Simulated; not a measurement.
# WS: energy against volume

The task, for WS: follow the energy without spin against volume.

Computed with an electronic-structure code (DFT PBE+U, scalar-relativistic, plane waves, PAW, unless a step's input says otherwise).

9 further runs of the same task are left out: 9 that didn't finish. Runs told in other sessions of the task aren't counted.

## 1. The system as given

Symmetry: Fm-3m, No. 225, cubic system. The conventional cell has a = 5.484 Å, b = 5.484 Å, c = 5.484 Å, α = 90.00°, β = 90.00°, γ = 90.00°. W (site symmetry m-3m) is surrounded by 6 S at 2.74 Å. S (site symmetry m-3m) is surrounded by 6 W at 2.74 Å.

Coordinates:

```cif
data_structure
_symmetry_space_group_name_H-M 'Fm-3m'
_symmetry_Int_Tables_number 225
_cell_length_a 5.4840
_cell_length_b 5.4840
_cell_length_c 5.4840
_cell_angle_alpha 90.000
_cell_angle_beta 90.000
_cell_angle_gamma 90.000
_cell_volume 164.92
loop_
_atom_site_label
_atom_site_type_symbol
_atom_site_symmetry_multiplicity
_atom_site_Wyckoff_symbol
_atom_site_fract_x
_atom_site_fract_y
_atom_site_fract_z
_atom_site_occupancy
W1 W 4 a 0.00000 0.00000 0.00000 1
S1 S 4 b 0.50000 0.00000 0.00000 1
```

It is the result of an earlier relaxation at this level (volume 20.62 Å³/atom; gap on the mesh: none (metal), site moments up to 3.0 μB).

The structure is invented: a known structure type filled with these elements, not a reported compound.

## 2. V/V0 = 0.8, start: no spin polarisation

File input.yaml:

```yaml
crystal:
  lattice:
    - [0.0, 2.5454309487, 2.5454309487]
    - [2.5454309487, 0.0, 2.5454309487]
    - [2.5454309487, 2.5454309487, 0.0]
  atoms:
    - { symbol: W, position: [0.0, 0.0, 0.0] }
    - { symbol: S, position: [0.5, 0.5, 0.5] }
basis:
  ecutwfc: 420
kpoints:
  mp_grid: { grid: [14, 14, 14] }
hamiltonian:
  xc: pbe
  hubbard: { sites: [{ species: W, l: d, u_eff: 6.2 }] }
scf:
  occupations: { method: gaussian, width: 0.1 }
output:
  forces: true
  stress: true
  eigenvalues: true
```

Run with:

```console
dft run input.yaml --threads 1 --pin off --max-ram 2560MiB --backend cpu --events-out ev --progress --plain --runs-dir out
```

Log, shortened:

```text
Warning: RAYON_NUM_THREADS=1 ignored (pool sized by the plan → 1); use --threads N
W: projections on atomic orbitals take those of the free atom [Kr 4d10 4f14] 5s2 5p6 5d4 6s2, of charge +0.00 (hamiltonian.pseudopotentials.projection_atoms); the dataset's partial waves leave at most 6.5e-5 of an orbital's norm unspanned inside its sphere
S: projections on atomic orbitals take those of the free atom [Ne] 3s2 3p4, of charge +0.00 (hamiltonian.pseudopotentials.projection_atoms); the dataset's partial waves leave at most 1.6e-7 of an orbital's norm unspanned inside its sphere
[...]
Pseudopotentials: kind: paw
Pseudopotential: W, paw, valence charge 14, recommended cutoff 420 eV (normal), W.paw
Pseudopotential: S, paw, valence charge 6, recommended cutoff 420 eV (normal), S.paw
Functional definition: PBE
[...]
Crystal: 2 atoms, lattice volume = 32.985 Å³
Basis set: ecut = 420 eV, 645 PW (Γ), exchange–correlation on 50×50×50 points (8 copies of the dense FFT grid, shifted against one another)
Bands: 14, of which v1, the nominal top of the filled ones, is band 10 counted from 1 (9 counted from 0)
Symmetry: 48 space group operations
Space group: Fm-3m (ITA 225), of the structure as read, at distance tolerance 3.2e-5 Å
k-points: 104 of 2744
[...]
SCF iter   1: F=—  HF=-11277.229369 eV  |F-HF|=—  |Δ(HF+E_count)|=         —  Δρ=3.03e-2  dr2=3.87e-1  ethr=1.93e-3  ⟨swp⟩=1.0  Hψ=10630  notcnv=0
[...]
SCF iter  10: F=-11278.103955 eV  HF=-11278.103955 eV  |F-HF|=4.11e-9  |Δ(HF+E_count)|=   3.34e-6  Δρ=3.33e-6  dr2=2.08e-9  ethr=5.00e-10  ⟨swp⟩=3.6  Hψ=6570  notcnv=0
[...]
SCF converged after 10 iterations
Free energy (F): -11278.103955 eV
[...]
E sigma→0 (E₀):  -11278.095067 eV
Entropy (-TS):   -0.017777 eV (-8.888 meV/atom)
Fermi energy:    15.722803 eV
[...]
--- Forces (eV/Å), atoms counted from 1 ---
  atom   1  W     -0.00000000     0.00000000    -0.00000000
  atom   2  S      0.00000000    -0.00000000    -0.00000000
[...]
--- Stress (GPa, compression-positive) ---
       -1.209261       0.000000       0.000000
        0.000000      -1.209261       0.000000
        0.000000       0.000000      -1.209261
  P = ⅓ Tr σ = -1.2093 GPa (-12.093 kbar)
--- Band table (eV; the first three rows and the last of 104) ---
  k-point 0: bands = ["-58.3896", "-22.6266", "-22.6266", "-22.6266", "-0.2277", "12.8714", "12.8714", "12.8714", "12.9998", "12.9998", "12.9998", "15.9914", "15.9914", "17.7606"]
[...]
Occupation matrices written to <dir>
```

Run time: 4.3 s. Hardware: 1 thread of Arm Neoverse V2, shared host; peak memory 0.35 GiB.

Read-out: -5639.0475 eV/atom at zero smearing, pressure -1.21 GPa and no gap on the mesh. The log warns that the count of filled bands differs between k-points.

## 3. V/V0 = 0.86, start: no spin polarisation

input.yaml, as its differences from that of step 2:

```diff
@@ -2,5 +2,5 @@
   lattice:
-    - [0.0, 2.5454309487, 2.5454309487]
-    - [2.5454309487, 0.0, 2.5454309487]
-    - [2.5454309487, 2.5454309487, 0.0]
+    - [0.0, 2.6075389733, 2.6075389733]
+    - [2.6075389733, 0.0, 2.6075389733]
+    - [2.6075389733, 2.6075389733, 0.0]
   atoms:
```

Run with:

```console
dft run input.yaml --threads 1 --pin off --max-ram 2560MiB --backend cpu --events-out ev --progress --plain --runs-dir out
```

Log, shortened:

```text
Warning: RAYON_NUM_THREADS=1 ignored (pool sized by the plan → 1); use --threads N
W: projections on atomic orbitals take those of the free atom [Kr 4d10 4f14] 5s2 5p6 5d4 6s2, of charge +0.00 (hamiltonian.pseudopotentials.projection_atoms); the dataset's partial waves leave at most 6.5e-5 of an orbital's norm unspanned inside its sphere
S: projections on atomic orbitals take those of the free atom [Ne] 3s2 3p4, of charge +0.00 (hamiltonian.pseudopotentials.projection_atoms); the dataset's partial waves leave at most 1.6e-7 of an orbital's norm unspanned inside its sphere
[...]
[... 4 set-up lines as earlier in the session ...]
[...]
Crystal: 2 atoms, lattice volume = 35.459 Å³
[...]
SCF iter   9: F=-11278.018648 eV  HF=-11278.018648 eV  |F-HF|=9.78e-9  |Δ(HF+E_count)|=   4.81e-7  Δρ=7.23e-6  dr2=9.18e-9  ethr=5.00e-10  ⟨swp⟩=8.0  Hψ=8095  notcnv=0
[...]
SCF converged after 9 iterations
Free energy (F): -11278.018648 eV
[...]
E sigma→0 (E₀):  -11278.008314 eV
Entropy (-TS):   -0.020668 eV (-10.334 meV/atom)
Fermi energy:    14.242071 eV
[...]
--- Forces (eV/Å), atoms counted from 1 ---
  atom   1  W     -0.00000000    -0.00000000     0.00000000
  atom   2  S      0.00000000     0.00000000     0.00000000
[...]
--- Stress (GPa, compression-positive) ---
       -9.272101       0.000000       0.000000
       -0.000000      -9.272101      -0.000000
        0.000000       0.000000      -9.272101
  P = ⅓ Tr σ = -9.2721 GPa (-92.721 kbar)
--- Band table (eV; the first three rows and the last of 104) ---
  k-point 0: bands = ["-59.8420", "-24.0581", "-24.0581", "-24.0581", "-1.0763", "11.7178", "11.7178", "11.7178", "11.7254", "11.7254", "11.7254", "14.9631", "14.9631", "15.8171", "23.3018", "26.6756", "26.6756", "26.6756"]
[...]
Occupation matrices written to <dir>
```

Run time: 5.7 s. Hardware: 1 thread of Arm Neoverse V2, shared host; peak memory 0.36 GiB.

Read-out: -5639.0042 eV/atom at zero smearing, pressure -9.27 GPa and no gap on the mesh. The log warns that the count of filled bands differs between k-points.

## 4. V/V0 = 0.92, start: no spin polarisation

input.yaml, as its differences from that of step 3:

```diff
@@ -2,5 +2,5 @@
   lattice:
-    - [0.0, 2.6075389733, 2.6075389733]
-    - [2.6075389733, 0.0, 2.6075389733]
-    - [2.6075389733, 2.6075389733, 0.0]
+    - [0.0, 2.6668214133, 2.6668214133]
+    - [2.6668214133, 0.0, 2.6668214133]
+    - [2.6668214133, 2.6668214133, 0.0]
   atoms:
```

Run with:

```console
dft run input.yaml --threads 1 --pin off --max-ram 2560MiB --backend cpu --events-out ev --progress --plain --runs-dir out
```

Log, shortened:

```text
Warning: RAYON_NUM_THREADS=1 ignored (pool sized by the plan → 1); use --threads N
W: projections on atomic orbitals take those of the free atom [Kr 4d10 4f14] 5s2 5p6 5d4 6s2, of charge +0.00 (hamiltonian.pseudopotentials.projection_atoms); the dataset's partial waves leave at most 6.5e-5 of an orbital's norm unspanned inside its sphere
S: projections on atomic orbitals take those of the free atom [Ne] 3s2 3p4, of charge +0.00 (hamiltonian.pseudopotentials.projection_atoms); the dataset's partial waves leave at most 1.6e-7 of an orbital's norm unspanned inside its sphere
[...]
[... 4 set-up lines as earlier in the session ...]
[...]
Crystal: 2 atoms, lattice volume = 37.933 Å³
[...]
SCF iter  12: F=-11277.832233 eV  HF=-11277.832233 eV  |F-HF|=3.27e-11  |Δ(HF+E_count)|=   1.65e-7  Δρ=6.25e-7  dr2=1.89e-10  ethr=1.30e-10  ⟨swp⟩=3.3  Hψ=4487  notcnv=0
[...]
SCF converged after 12 iterations
Free energy (F): -11277.832233 eV
[...]
E sigma→0 (E₀):  -11277.820526 eV
Entropy (-TS):   -0.023414 eV (-11.707 meV/atom)
Fermi energy:    12.938067 eV
[...]
--- Forces (eV/Å), atoms counted from 1 ---
  atom   1  W     -0.00000000     0.00000000     0.00000000
  atom   2  S      0.00000000    -0.00000000    -0.00000000
[...]
--- Stress (GPa, compression-positive) ---
      -14.487464      -0.000000       0.000000
       -0.000000     -14.487464       0.000000
        0.000000      -0.000000     -14.487464
  P = ⅓ Tr σ = -14.4875 GPa (-144.875 kbar)
--- Band table (eV; the first three rows and the last of 104) ---
  k-point 0: bands = ["-61.1179", "-25.3181", "-25.3181", "-25.3181", "-1.8212", "10.6170", "10.6170", "10.6170", "10.6921", "10.6921", "10.6921", "14.0481", "14.0481", "14.1341", "22.1270", "25.0178", "25.0178", "25.0178"]
[...]
Occupation matrices written to <dir>
```

It took 6.6 s on 1 thread of Arm Neoverse V2, shared host; peak memory 0.37 GiB.

Read-out: -5638.9103 eV/atom at zero smearing, pressure -14.49 GPa and no gap on the mesh. The log warns that the count of filled bands differs between k-points.

## 5. V/V0 = 0.96, start: no spin polarisation

input.yaml, as its differences from that of step 4:

```diff
@@ -2,5 +2,5 @@
   lattice:
-    - [0.0, 2.6668214133, 2.6668214133]
-    - [2.6668214133, 0.0, 2.6668214133]
-    - [2.6668214133, 2.6668214133, 0.0]
+    - [0.0, 2.7049240099, 2.7049240099]
+    - [2.7049240099, 0.0, 2.7049240099]
+    - [2.7049240099, 2.7049240099, 0.0]
   atoms:
```

Run with:

```console
dft run input.yaml --threads 1 --pin off --max-ram 2560MiB --backend cpu --events-out ev --progress --plain --runs-dir out
```

Log, shortened:

```text
Warning: RAYON_NUM_THREADS=1 ignored (pool sized by the plan → 1); use --threads N
W: projections on atomic orbitals take those of the free atom [Kr 4d10 4f14] 5s2 5p6 5d4 6s2, of charge +0.00 (hamiltonian.pseudopotentials.projection_atoms); the dataset's partial waves leave at most 6.5e-5 of an orbital's norm unspanned inside its sphere
S: projections on atomic orbitals take those of the free atom [Ne] 3s2 3p4, of charge +0.00 (hamiltonian.pseudopotentials.projection_atoms); the dataset's partial waves leave at most 1.6e-7 of an orbital's norm unspanned inside its sphere
[...]
[... 4 set-up lines as earlier in the session ...]
[...]
Crystal: 2 atoms, lattice volume = 39.582 Å³
[...]
SCF iter  11: F=-11277.670318 eV  HF=-11277.670318 eV  |F-HF|=1.72e-8  |Δ(HF+E_count)|=   8.03e-6  Δρ=6.97e-6  dr2=1.02e-8  ethr=5.00e-10  ⟨swp⟩=7.7  Hψ=9537  notcnv=0
[...]
SCF converged after 11 iterations
Free energy (F): -11277.670318 eV
[...]
E sigma→0 (E₀):  -11277.657691 eV
Entropy (-TS):   -0.025252 eV (-12.626 meV/atom)
Fermi energy:    12.152007 eV
[...]
--- Forces (eV/Å), atoms counted from 1 ---
  atom   1  W     -0.00000000     0.00000000     0.00000000
  atom   2  S      0.00000000    -0.00000000     0.00000000
[...]
--- Stress (GPa, compression-positive) ---
      -16.847786      -0.000000       0.000000
       -0.000000     -16.847786      -0.000000
        0.000000       0.000000     -16.847786
  P = ⅓ Tr σ = -16.8478 GPa (-168.478 kbar)
--- Band table (eV; the first three rows and the last of 104) ---
  k-point 0: bands = ["-61.8853", "-26.0770", "-26.0770", "-26.0770", "-2.2703", "9.9549", "9.9549", "9.9549", "10.0686", "10.0686", "10.0686", "13.1340", "13.4921", "13.4921", "21.4140", "24.0259", "24.0259", "24.0259"]
[...]
Occupation matrices written to <dir>
```

Run time: 6.5 s. Hardware: 1 thread of Arm Neoverse V2, shared host; peak memory 0.37 GiB.

Result: -5638.8288 eV/atom at zero smearing, pressure -16.85 GPa and no gap on the mesh. The log warns that the count of filled bands differs between k-points.

[end of part 1 of 2]
